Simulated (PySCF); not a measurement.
# TMS (C₄H₁₂Si): NMR shifts in solvents, part 2 of 2

PySCF 2.14.0. Atoms count from 0. The steps go on from the part before.

### 5 NMR shieldings: WP04/pcSseg-1 in water

Job settings and geometry (Å):

```
{"job": {"kind": "nmr", "xc": "WP04", "basis": "pcSseg-1", "solvent": "water", "pop": false}, "charge": 0, "multiplicity": 1}
C     -0.406572    -1.213421    -1.419378
Si    -0.001168    -0.000673    -0.001754
C      0.008130     1.785545    -0.675355
C     -1.319794    -0.154927     1.370252
C      1.716091    -0.415535     0.721562
H     -1.379676    -1.003559    -1.853159
H     -0.418731    -2.241638    -1.070248
H      0.327027    -1.147965    -2.217335
H      0.242457     2.501867     0.106393
H     -0.958122     2.057909    -1.089187
H      0.746490     1.907664    -1.462097
H     -2.312057     0.075313     0.994143
H     -1.350945    -1.160472     1.779082
H     -1.116988     0.525824     2.191677
H      1.746276    -1.426357     1.117085
H      2.493128    -0.336762    -0.032799
H      1.977455     0.259220     1.531210
```

Level: GIAO WP04/pcSseg-1 NMR shielding, non-relativistic, IEF-PCM water.

What it wrote:

```text
coarse grid: 13408 points
cycle   1  E = -456.5955970644  dE = -3.745e-02  |g| = 8.993e-01  |ddm| = 3.574e+00
cycle   2  E = -456.5066359845  dE =  8.896e-02  |g| = 1.036e+00  |ddm| = 1.461e+00
cycle   3  E = -456.7984219185  dE = -2.918e-01  |g| = 3.511e-02  |ddm| = 8.530e-01
cycle   4  E = -456.7985876169  dE = -1.657e-04  |g| = 4.917e-03  |ddm| = 2.384e-02
cycle   5  E = -456.7985909845  dE = -3.368e-06  |g| = 1.352e-03  |ddm| = 5.017e-03
final grid: 121224 points
cycle   6  E = -456.8407349874  dE = -4.762e-05  |g| = 9.511e-03  |ddm| = 2.649e-02
cycle   7  E = -456.8407257472  dE =  9.240e-06  |g| = 1.124e-02  |ddm| = 1.711e-02
cycle   8  E = -456.8407582874  dE = -3.254e-05  |g| = 5.484e-04  |ddm| = 8.815e-03
cycle   9  E = -456.8407583369  dE = -4.948e-08  |g| = 1.143e-04  |ddm| = 6.460e-04
cycle  10  E = -456.8407583401  dE = -3.246e-09  |g| = 2.450e-05  |ddm| = 1.709e-04
cycle  11  E = -456.8407583403  dE = -1.620e-10  |g| = 5.550e-06  |ddm| = 2.964e-05
converged SCF energy = -456.8407583403

GIAO shielding tensors (ppm)
atom      isotropic    diamagn.    paramagn.     s11        s22        s33       span
  0 C      175.970     255.855     -79.885    173.062    173.136    181.713      8.651
  1 Si     334.205     883.753    -549.548    333.905    334.183    334.526      0.620
  2 C      175.950     255.872     -79.923    173.021    173.115    181.713      8.693
  3 C      175.949     255.858     -79.908    173.041    173.078    181.729      8.688
  4 C      175.953     255.865     -79.911    173.012    173.119    181.729      8.717
  5 H       31.973      32.358      -0.384     28.070     29.591     38.260     10.190
  6 H       31.971      32.355      -0.384     28.065     29.584     38.264     10.199
  7 H       31.974      32.363      -0.389     28.072     29.594     38.255     10.183
  8 H       31.978      32.382      -0.404     28.077     29.599     38.259     10.183
  9 H       31.976      32.370      -0.394     28.078     29.590     38.261     10.183
 10 H       31.979      32.376      -0.397     28.079     29.596     38.262     10.183
 11 H       31.978      32.368      -0.390     28.076     29.589     38.269     10.193
 12 H       31.975      32.367      -0.392     28.074     29.587     38.264     10.191
 13 H       31.976      32.379      -0.403     28.078     29.600     38.249     10.171
 14 H       31.977      32.374      -0.397     28.079     29.589     38.263     10.184
 15 H       31.978      32.374      -0.396     28.076     29.593     38.266     10.190
 16 H       31.979      32.385      -0.406     28.080     29.601     38.257     10.177
```

It took 11 s on 1 thread, shared host.

This run: δ C0 0.0, Si1 0.0, H5 0.00 ppm (means over like atoms).

### 6 NMR shieldings: B97-2/pcSseg-1 in water

The job, as its differences from that of step 5:

```diff
@@ -1,2 +1,2 @@
-{"job": {"kind": "nmr", "xc": "WP04", "basis": "pcSseg-1", "solvent": "water", "pop": false}, "charge": 0, "multiplicity": 1}
+{"job": {"kind": "nmr", "xc": "B97-2", "basis": "pcSseg-1", "solvent": "water", "pop": false}, "charge": 0, "multiplicity": 1}
 C     -0.406572    -1.213421    -1.419378
```

With the program's defaults for keys left out, this is: GIAO B97-2/pcSseg-1 NMR shielding, non-relativistic, IEF-PCM water.

What it wrote:

```text
coarse grid: 13408 points
cycle   1  E = -449.0053753608  dE = -1.832e-02  |g| = 5.788e-01  |ddm| = 3.435e+00
cycle   2  E = -448.9905995726  dE =  1.478e-02  |g| = 6.249e-01  |ddm| = 9.397e-01
cycle   3  E = -449.0933272239  dE = -1.027e-01  |g| = 7.212e-03  |ddm| = 5.017e-01
cycle   4  E = -449.0933400685  dE = -1.284e-05  |g| = 4.679e-03  |ddm| = 1.906e-02
cycle   5  E = -449.0933465963  dE = -6.528e-06  |g| = 4.615e-04  |ddm| = 6.475e-03
final grid: 121224 points
cycle   6  E = -449.1146734686  dE = -4.432e-05  |g| = 3.191e-03  |ddm| = 2.074e-02
cycle   7  E = -449.1146738628  dE = -3.942e-07  |g| = 1.723e-03  |ddm| = 3.473e-03
cycle   8  E = -449.1146743207  dE = -4.579e-07  |g| = 4.835e-04  |ddm| = 1.661e-03
cycle   9  E = -449.1146743825  dE = -6.179e-08  |g| = 6.739e-05  |ddm| = 4.740e-04
cycle  10  E = -449.1146743833  dE = -8.457e-10  |g| = 1.891e-05  |ddm| = 6.655e-05
converged SCF energy = -449.1146743833

GIAO shielding tensors (ppm)
atom      isotropic    diamagn.    paramagn.     s11        s22        s33       span
  0 C      187.145     254.903     -67.758    184.164    184.241    193.029      8.865
  1 Si     354.205     880.965    -526.760    353.896    354.182    354.537      0.641
  2 C      187.113     254.915     -67.802    184.106    184.208    193.024      8.918
  3 C      187.114     254.901     -67.787    184.129    184.174    193.040      8.911
  4 C      187.116     254.910     -67.793    184.098    184.210    193.040      8.942
  5 H       31.795      31.829      -0.035     27.557     29.225     38.602     11.044
  6 H       31.792      31.826      -0.034     27.552     29.218     38.607     11.054
  7 H       31.795      31.834      -0.039     27.559     29.228     38.597     11.037
  8 H       31.799      31.851      -0.051     27.565     29.233     38.600     11.036
  9 H       31.797      31.841      -0.044     27.565     29.223     38.602     11.036
 10 H       31.800      31.846      -0.046     27.567     29.230     38.603     11.037
 11 H       31.799      31.839      -0.040     27.563     29.223     38.611     11.049
 12 H       31.796      31.837      -0.041     27.561     29.221     38.606     11.045
 13 H       31.797      31.848      -0.051     27.567     29.235     38.589     11.023
 14 H       31.798      31.844      -0.046     27.567     29.222     38.605     11.037
 15 H       31.799      31.844      -0.045     27.563     29.226     38.608     11.044
 16 H       31.800      31.854      -0.053     27.568     29.235     38.598     11.030
```

Wall time 11 s (1 thread, shared host).

Key values: δ C0 0.0, Si1 0.0, H5 0.00 ppm (means over like atoms).

### 7 Nuclear shieldings: BHandHLYP/pcSseg-1 in water

The job, as its differences from that of step 6:

```diff
@@ -1,2 +1,2 @@
-{"job": {"kind": "nmr", "xc": "B97-2", "basis": "pcSseg-1", "solvent": "water", "pop": false}, "charge": 0, "multiplicity": 1}
+{"job": {"kind": "nmr", "xc": "BHandHLYP", "basis": "pcSseg-1", "solvent": "water", "pop": false}, "charge": 0, "multiplicity": 1}
 C     -0.406572    -1.213421    -1.419378
```

Level: GIAO BHandHLYP/pcSseg-1 NMR shielding, non-relativistic, IEF-PCM water.

What it wrote:

```text
coarse grid: 13408 points
cycle   1  E = -448.9717040567  dE =  9.605e-02  |g| = 4.293e-01  |ddm| = 3.354e+00
cycle   2  E = -448.9965902221  dE = -2.489e-02  |g| = 3.106e-01  |ddm| = 5.383e-01
cycle   3  E = -449.0205292356  dE = -2.394e-02  |g| = 2.246e-02  |ddm| = 2.356e-01
cycle   4  E = -449.0206958672  dE = -1.666e-04  |g| = 2.190e-03  |ddm| = 3.169e-02
cycle   5  E = -449.0206967508  dE = -8.836e-07  |g| = 6.198e-04  |ddm| = 3.183e-03
final grid: 121224 points
cycle   6  E = -449.0453008044  dE = -1.429e-05  |g| = 3.521e-03  |ddm| = 1.083e-02
cycle   7  E = -449.0453020222  dE = -1.218e-06  |g| = 2.785e-03  |ddm| = 5.169e-03
cycle   8  E = -449.0453039644  dE = -1.942e-06  |g| = 1.075e-04  |ddm| = 2.102e-03
cycle   9  E = -449.0453039667  dE = -2.283e-09  |g| = 4.256e-05  |ddm| = 1.420e-04
cycle  10  E = -449.0453039671  dE = -3.768e-10  |g| = 4.507e-06  |ddm| = 5.651e-05
converged SCF energy = -449.0453039671

GIAO shielding tensors (ppm)
atom      isotropic    diamagn.    paramagn.     s11        s22        s33       span
  0 C      187.541     254.433     -66.892    184.616    184.696    193.311      8.695
  1 Si     356.126     879.173    -523.047    355.817    356.098    356.462      0.645
  2 C      187.508     254.448     -66.940    184.557    184.660    193.307      8.751
  3 C      187.509     254.433     -66.923    184.579    184.626    193.323      8.744
  4 C      187.510     254.442     -66.932    184.548    184.660    193.322      8.774
  5 H       31.872      31.839       0.032     27.559     29.257     38.799     11.240
  6 H       31.869      31.836       0.033     27.554     29.250     38.804     11.250
  7 H       31.872      31.844       0.028     27.562     29.260     38.794     11.233
  8 H       31.877      31.862       0.015     27.567     29.266     38.798     11.231
  9 H       31.874      31.851       0.023     27.567     29.256     38.799     11.232
 10 H       31.877      31.857       0.020     27.569     29.263     38.801     11.232
 11 H       31.877      31.850       0.027     27.565     29.255     38.809     11.244
 12 H       31.873      31.847       0.026     27.563     29.253     38.803     11.240
 13 H       31.874      31.859       0.015     27.569     29.268     38.787     11.218
 14 H       31.875      31.855       0.020     27.569     29.254     38.802     11.233
 15 H       31.877      31.855       0.022     27.566     29.259     38.805     11.239
 16 H       31.878      31.865       0.013     27.570     29.268     38.795     11.225
```

Run time: 11 s. Hardware: 1 thread, shared host.

In short: δ C0 0.0, Si1 0.0, H5 0.00 ppm (means over like atoms).

### 8 NMR shieldings: CAM-B3LYP/pcSseg-1 in water

The job, as its differences from that of step 7:

```diff
@@ -1,2 +1,2 @@
-{"job": {"kind": "nmr", "xc": "BHandHLYP", "basis": "pcSseg-1", "solvent": "water", "pop": false}, "charge": 0, "multiplicity": 1}
+{"job": {"kind": "nmr", "xc": "CAM-B3LYP", "basis": "pcSseg-1", "solvent": "water", "pop": false}, "charge": 0, "multiplicity": 1}
 C     -0.406572    -1.213421    -1.419378
```

With the program's defaults for keys left out, this is: GIAO CAM-B3LYP/pcSseg-1 NMR shielding, non-relativistic, IEF-PCM water.

What it wrote:

```text
coarse grid: 13408 points
cycle   1  E = -448.9695988559  dE =  1.044e-01  |g| = 4.634e-01  |ddm| = 3.368e+00
cycle   2  E = -448.9888628417  dE = -1.926e-02  |g| = 3.804e-01  |ddm| = 5.772e-01
cycle   3  E = -449.0238929680  dE = -3.503e-02  |g| = 1.438e-02  |ddm| = 2.641e-01
cycle   4  E = -449.0239787356  dE = -8.577e-05  |g| = 1.544e-03  |ddm| = 3.081e-02
cycle   5  E = -449.0239793436  dE = -6.080e-07  |g| = 7.181e-04  |ddm| = 3.454e-03
final grid: 121224 points
cycle   6  E = -449.0621689936  dE = -2.334e-05  |g| = 4.490e-03  |ddm| = 1.241e-02
cycle   7  E = -449.0621704738  dE = -1.480e-06  |g| = 3.806e-03  |ddm| = 6.275e-03
cycle   8  E = -449.0621739956  dE = -3.522e-06  |g| = 1.672e-04  |ddm| = 2.679e-03
cycle   9  E = -449.0621740000  dE = -4.396e-09  |g| = 6.078e-05  |ddm| = 1.940e-04
cycle  10  E = -449.0621740007  dE = -7.034e-10  |g| = 4.960e-06  |ddm| = 7.605e-05
converged SCF energy = -449.0621740007

GIAO shielding tensors (ppm)
atom      isotropic    diamagn.    paramagn.     s11        s22        s33       span
  0 C      186.053     253.890     -67.837    182.795    182.877    192.487      9.692
  1 Si     340.637     880.072    -539.436    340.322    340.613    340.975      0.654
  2 C      186.018     253.904     -67.886    182.731    182.841    192.483      9.752
  3 C      186.021     253.889     -67.869    182.757    182.806    192.499      9.743
  4 C      186.021     253.898     -67.878    182.724    182.840    192.499      9.775
  5 H       31.753      31.663       0.090     27.525     29.189     38.545     11.019
  6 H       31.751      31.660       0.091     27.521     29.182     38.550     11.029
  7 H       31.753      31.668       0.085     27.528     29.192     38.540     11.012
  8 H       31.758      31.685       0.073     27.533     29.197     38.543     11.010
  9 H       31.755      31.675       0.080     27.534     29.187     38.545     11.011
 10 H       31.759      31.681       0.078     27.535     29.194     38.546     11.011
 11 H       31.758      31.673       0.085     27.531     29.187     38.555     11.024
 12 H       31.754      31.671       0.084     27.529     29.185     38.549     11.019
 13 H       31.755      31.682       0.073     27.535     29.199     38.532     10.997
 14 H       31.756      31.678       0.078     27.536     29.186     38.547     11.012
 15 H       31.758      31.678       0.079     27.532     29.191     38.551     11.019
 16 H       31.759      31.688       0.071     27.536     29.200     38.540     11.004
```

It took 14 s on 1 thread, shared host.

This run: δ C0 0.0, Si1 0.0, H5 0.00 ppm (means over like atoms).

### 9 Comparing the runs: NMR shifts

Isotropic shieldings (ppm), means over like atoms, with basis size and wall time:

```csv
run,C0,H5,Si1,functions,time
B97-D/pcSseg-1 in water,182.7,31.83,342.9,152,10 s
B3LYP/pcSseg-1 in water,182.9,31.81,334.2,152,11 s
mPW1PW91/pcSseg-1 in water,187.0,31.74,347.7,152,11 s
WP04/pcSseg-1 in water,176.0,31.98,334.2,152,11 s
B97-2/pcSseg-1 in water,187.1,31.80,354.2,152,11 s
BHandHLYP/pcSseg-1 in water,187.5,31.87,356.1,152,11 s
CAM-B3LYP/pcSseg-1 in water,186.0,31.76,340.6,152,14 s
```

### 10 Outcome

This closing draws on all 2 parts.

| quantity | value |
| --- | --- |
| shieldings of C, H, Si (B97-D/pcSseg-1, water, a mean where the table joins atoms) | C0 182.7, H5 31.8, Si1 342.9 ppm |
| range of the shielding of Si1 | 334.2 to 356.1 ppm |

What this shows: Across the 7 runs the shielding of Si1 moves most, between 334.2 (B3LYP/pcSseg-1 in water) and 356.1 ppm (BHandHLYP/pcSseg-1 in water).
